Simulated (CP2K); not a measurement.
# MNDO run of CH4AlOS (SMILES C[O][Al][SH])

Aim: the energy change on altering one bond length of CH4AlOS at MNDO, from 2 runs. 

Program for the calculation: CP2K 2026.2.

1 further run of the same task is left out (it didn't finish).

### 1 The structure to begin with

CH4AlOS: 8 atoms, total charge 0, spin state doublet. SMILES: `C[O][Al][SH]`. Geometry: relaxed at PBE0-D4/def2-TZVP. This is one conformer, not always the lowest.

Bond lengths: C1–O2 1.399 Å, O2–Al3 1.681 Å, Al3–S4 2.211 Å, C1–H5 1.095 Å, C1–H6 1.097 Å, C1–H7 1.095 Å, S4–H8 1.343 Å. Angles: C1–O2–Al3 138.8°, O2–Al3–S4 117.4°, O2–C1–H5 110.0°, O2–C1–H6 112.4°, O2–C1–H7 110.0°, Al3–S4–H8 93.1°, H5–C1–H6 108.1°, H5–C1–H7 108.0°, H6–C1–H7 108.1°.

### 2 Energy and gradient at MNDO

run.inp

```
&GLOBAL
 PROJECT run
 RUN_TYPE ENERGY_FORCE
 PRINT_LEVEL MEDIUM
&END GLOBAL

&FORCE_EVAL
 METHOD Quickstep
 &DFT
  CHARGE 0
  MULTIPLICITY 2
  UKS T
  # Quickstep
  &QS
   METHOD MNDO
   EPS_DEFAULT 1.0E-10
   &SE
    &COULOMB
     CUTOFF [angstrom] 50
     RC_RANGE [angstrom] 0
    &END COULOMB
    &EXCHANGE
     CUTOFF [angstrom] 50
     RC_RANGE [angstrom] 0
    &END EXCHANGE
   &END SE
  &END QS
  # no periodic images
  &POISSON
   PERIODIC NONE
   POISSON_SOLVER ANALYTIC
  &END POISSON
  # SCF settings
  &SCF
   SCF_GUESS ATOMIC
   EPS_SCF 1.0E-06
   MAX_SCF 150
   ADDED_MOS 2
   &DIAGONALIZATION
    ALGORITHM STANDARD
   &END DIAGONALIZATION
   &MIXING
    METHOD DIRECT_P_MIXING
    ALPHA 0.4
   &END MIXING
  &END SCF
  # extra output
  &PRINT
   &MOMENTS
    PERIODIC F
    REFERENCE COM
    MAX_MOMENT 1
   &END MOMENTS
   &MO ON
    ENERGIES T
    OCCUPATION_NUMBERS T
    NDIGITS 6
    &EACH
     QS_SCF 0
    &END EACH
    ADD_LAST NUMERIC
   &END MO
   &HIRSHFELD OFF
   &END HIRSHFELD
  &END PRINT
 &END DFT
 # atoms, cell and kinds
 &SUBSYS
  # box in angstrom
  &CELL
   ABC [angstrom] 11.5 15.7 12.1
   PERIODIC NONE
  &END CELL
  &COORD
   C      0.012700     1.389900     0.390100
   O      0.731400     0.585100    -0.499900
   Al     0.776700    -1.019600    -0.998400
   S     -0.666100    -2.414800    -0.071000
   H     -0.477100     2.204100    -0.153500
   H     -0.758200     0.828800     0.931900
   H      0.691400     1.833400     1.125700
   H     -0.218700    -3.463900    -0.780800
  &END COORD
  &TOPOLOGY
   &CENTER_COORDINATES
   &END CENTER_COORDINATES
  &END TOPOLOGY
 &END SUBSYS
 # extra output
 &PRINT
  &FORCES ON
  &END FORCES
 &END PRINT
&END FORCE_EVAL
```

Launch:

```bash
OMP_NUM_THREADS=1 cp2k.psmp -i run.inp > run.out 2>&1
```

The program printed:

```text
CP2K| version string:                                       CP2K version 2026.2
[...]
 GLOBAL| Method name                                                        CP2K
[...]
 GLOBAL| Run type                                                   ENERGY_FORCE
[...]
                             - Atoms:                                          8
[...]
                             - Spherical basis functions:                     20
[...]
 Number of electrons:                                                         12
[...]
     1 P_Mix/Diag. 0.40E+00    0.0     0.57173443       -23.7492214586 -2.37E+01
[...]
    18 DIIS/Diag.  0.32E-06    0.0     0.00000074       -28.8134786204 -2.61E-11
  *** SCF run converged in    18 steps ***
  Core-core repulsion energy [eV]:                           1177.40217461071757
  Core Hamiltonian energy [eV]:                             -1273.16362601062474
  Two-electron integral energy [eV]:                        -1376.58635116519190
  Electronic energy [eV]:                                   -1961.45680159322069
  Total energy [eV]:                                         -784.05462698250312
  Atomic reference energy [eV]:                               781.84770585264016
  Heat of formation [kcal/mol]:                               -50.89281430866132
[...]
 SE_DIPOLE| Moment [Debye]         -1.70101852      -0.68480770       1.36640041
 SE_DIPOLE| Derivative [a.u.]       0.00000000       0.00000000       0.00000000
 ENERGY| Total FORCE_EVAL ( QS ) energy [hartree]            -28.813478620408844
 FORCES| Atomic forces [hartree/bohr]
 FORCES|   Atom     x               y               z               |f|
 FORCES|      1  2.18091034E-02 -2.61490253E-02 -2.74606789E-02   4.37435412E-02
 FORCES|      2 -1.12759120E-02 -1.33725053E-02  6.56354431E-03   1.86828853E-02
 FORCES|      3 -2.68914947E-02  1.33097399E-02  2.84793484E-02   4.13687678E-02
 FORCES|      4  3.70456627E-02 -1.86703629E-03 -3.45500979E-02   5.06909875E-02
 FORCES|      5 -7.99996596E-03  1.31076182E-02 -1.00877395E-02   1.83731216E-02
 FORCES|      6 -1.15848735E-02 -8.74534312E-03  8.02986545E-03   1.65882205E-02
 FORCES|      7  1.21756962E-02  6.70237766E-03  1.19837362E-02   1.83515497E-02
 FORCES|      8 -1.32782162E-02  1.70141743E-02  1.70420219E-02   2.74995211E-02
 FORCES| Sum     2.91433544E-16  3.46944695E-17  2.22044605E-16
 FORCES| Total atomic force                                       3.68023129E-16
[...]
```

Run time: 1 s. Hardware: 1 thread of Intel Xeon Platinum 8488C (Sapphire Rapids), shared host; peak memory 0.18 GiB.

### 3 The distorted shape, same level

qs.inp

```
&GLOBAL
    PROJECT qs
    RUN_TYPE ENERGY_FORCE
    PRINT_LEVEL MEDIUM
&END GLOBAL

&FORCE_EVAL
    METHOD QUICKSTEP
    &DFT
        MULTIPLICITY 2
        UKS T
        &QS
            METHOD MNDO
            EPS_DEFAULT 1.0E-10
            &SE
                &COULOMB
                    CUTOFF [angstrom] 50
                    RC_RANGE [angstrom] 0
                &END COULOMB
                &EXCHANGE
                    CUTOFF [angstrom] 50
                    RC_RANGE [angstrom] 0
                &END EXCHANGE
            &END SE
        &END QS
        &POISSON
            PERIODIC NONE
            POISSON_SOLVER ANALYTIC
        &END POISSON
        &SCF
            SCF_GUESS ATOMIC
            EPS_SCF 1.0E-06
            MAX_SCF 150
            ADDED_MOS 2
            &DIAGONALIZATION
                ALGORITHM STANDARD
            &END DIAGONALIZATION
            &MIXING
                METHOD DIRECT_P_MIXING
                ALPHA 0.4
            &END MIXING
        &END SCF
        &PRINT
            &MOMENTS
                PERIODIC F
                REFERENCE COM
                MAX_MOMENT 1
            &END MOMENTS
            &MO ON
                ENERGIES T
                OCCUPATION_NUMBERS T
                NDIGITS 6
                &EACH
                    QS_SCF 0
                &END EACH
                ADD_LAST NUMERIC
            &END MO
            &HIRSHFELD OFF
            &END HIRSHFELD
        &END PRINT
    &END DFT
    &SUBSYS
        &CELL
            ABC 11.6 15.7 12.1
            PERIODIC NONE
        &END CELL
        &COORD
            C      0.089770     1.445996     0.335934
            O      0.808470     0.641196    -0.554066
            Al     0.853770    -0.963504    -1.052566
            S     -0.589030    -2.358704    -0.125166
            H     -0.400030     2.260196    -0.207666
            H     -0.758200     0.828800     0.931900
            H      0.768470     1.889496     1.071534
            H     -0.141630    -3.407804    -0.834966
        &END COORD
        &TOPOLOGY
            &CENTER_COORDINATES
            &END CENTER_COORDINATES
        &END TOPOLOGY
    &END SUBSYS
    &PRINT
        &FORCES ON
        &END FORCES
    &END PRINT
&END FORCE_EVAL
```

Launch:

```bash
OMP_NUM_THREADS=1 cp2k.psmp -i qs.inp -o qs.out
```

The program printed:

```text
CP2K| version string:                                       CP2K version 2026.2
[...]
 GLOBAL| Method name                                                        CP2K
[...]
 GLOBAL| Run type                                                   ENERGY_FORCE
[...]
                             - Atoms:                                          8
[...]
                             - Spherical basis functions:                     20
[...]
 Number of electrons:                                                         12
[...]
     1 P_Mix/Diag. 0.40E+00    0.0     0.57163355       -23.7999404828 -2.38E+01
[...]
    18 DIIS/Diag.  0.35E-06    0.0     0.00000088       -28.8093376533 -3.07E-11
  *** SCF run converged in    18 steps ***
  Core-core repulsion energy [eV]:                           1172.73306515057402
  Core Hamiltonian energy [eV]:                             -1271.93102600881434
  Two-electron integral energy [eV]:                        -1369.48796935942414
  Electronic energy [eV]:                                   -1956.67501068852630
  Total energy [eV]:                                         -783.94194553795239
  Atomic reference energy [eV]:                               781.84770585264016
  Heat of formation [kcal/mol]:                               -48.29431826095222
[...]
 SE_DIPOLE| Moment [Debye]         -1.76807855      -0.71240040       1.41955384
 SE_DIPOLE| Derivative [a.u.]       0.00000000       0.00000000       0.00000000
 ENERGY| Total FORCE_EVAL ( QS ) energy [hartree]            -28.809337653337025
 FORCES| Atomic forces [hartree/bohr]
 FORCES|   Atom     x               y               z               |f|
 FORCES|      1 -1.59909019E-02 -5.60158814E-02 -1.57688863E-03   5.82749903E-02
 FORCES|      2 -1.63663529E-02 -1.13958906E-02  1.17861009E-02   2.31654054E-02
 FORCES|      3 -2.70361489E-02  1.29913293E-02  2.85212160E-02   4.13906722E-02
 FORCES|      4  3.70860314E-02 -1.86736195E-03 -3.45870243E-02   5.07456700E-02
 FORCES|      5 -9.46159390E-03  9.84439876E-03 -7.74574946E-03   1.56981076E-02
 FORCES|      6  3.61658432E-02  2.54102367E-02 -2.57017519E-02   5.11295257E-02
 FORCES|      7  8.85401109E-03  4.02826866E-03  1.22898735E-02   1.56735909E-02
 FORCES|      8 -1.32508880E-02  1.70049005E-02  1.70142239E-02   2.74633663E-02
 FORCES| Sum     3.60822483E-16 -3.12250226E-17  3.60822483E-16
 FORCES| Total atomic force                                       5.11234516E-16
[...]
```

It took 1.1 s on 1 thread of Intel Xeon Platinum 8488C (Sapphire Rapids), shared host; peak memory 0.18 GiB.

### 4 Summary of results

At MNDO:

```
                                                         quantity           value
                                        first shape: total energy    -28.81348 Eh
                                       first shape: dipole moment          2.29 D
                  first shape: HOMO energy (highest over α and β)        -8.46 eV
                   first shape: LUMO energy (lowest over α and β)        -1.58 eV
           first shape: heat of formation at this unrelaxed shape  -50.9 kcal/mol
                            first shape: largest force on an atom      2.607 eV/Å
                                    distorted shape: total energy    -28.80934 Eh
                                   distorted shape: dipole moment          2.38 D
              distorted shape: HOMO energy (highest over α and β)        -8.46 eV
               distorted shape: LUMO energy (lowest over α and β)        -1.58 eV
       distorted shape: heat of formation at this unrelaxed shape  -48.3 kcal/mol
                        distorted shape: largest force on an atom      2.997 eV/Å
energy change with the C1–H6 bond stretched from 1.097 to 1.206 Å        0.113 eV
```

In words: With the C1–H6 bond stretched from 1.097 to 1.206 Å the energy rises by 0.11 eV (10.9 kJ/mol). The first shape isn't relaxed at this level, so the change isn't measured from a minimum. The largest force (first shape) is 2.61 eV/Å: the shape isn't a stationary point for this species at this level.
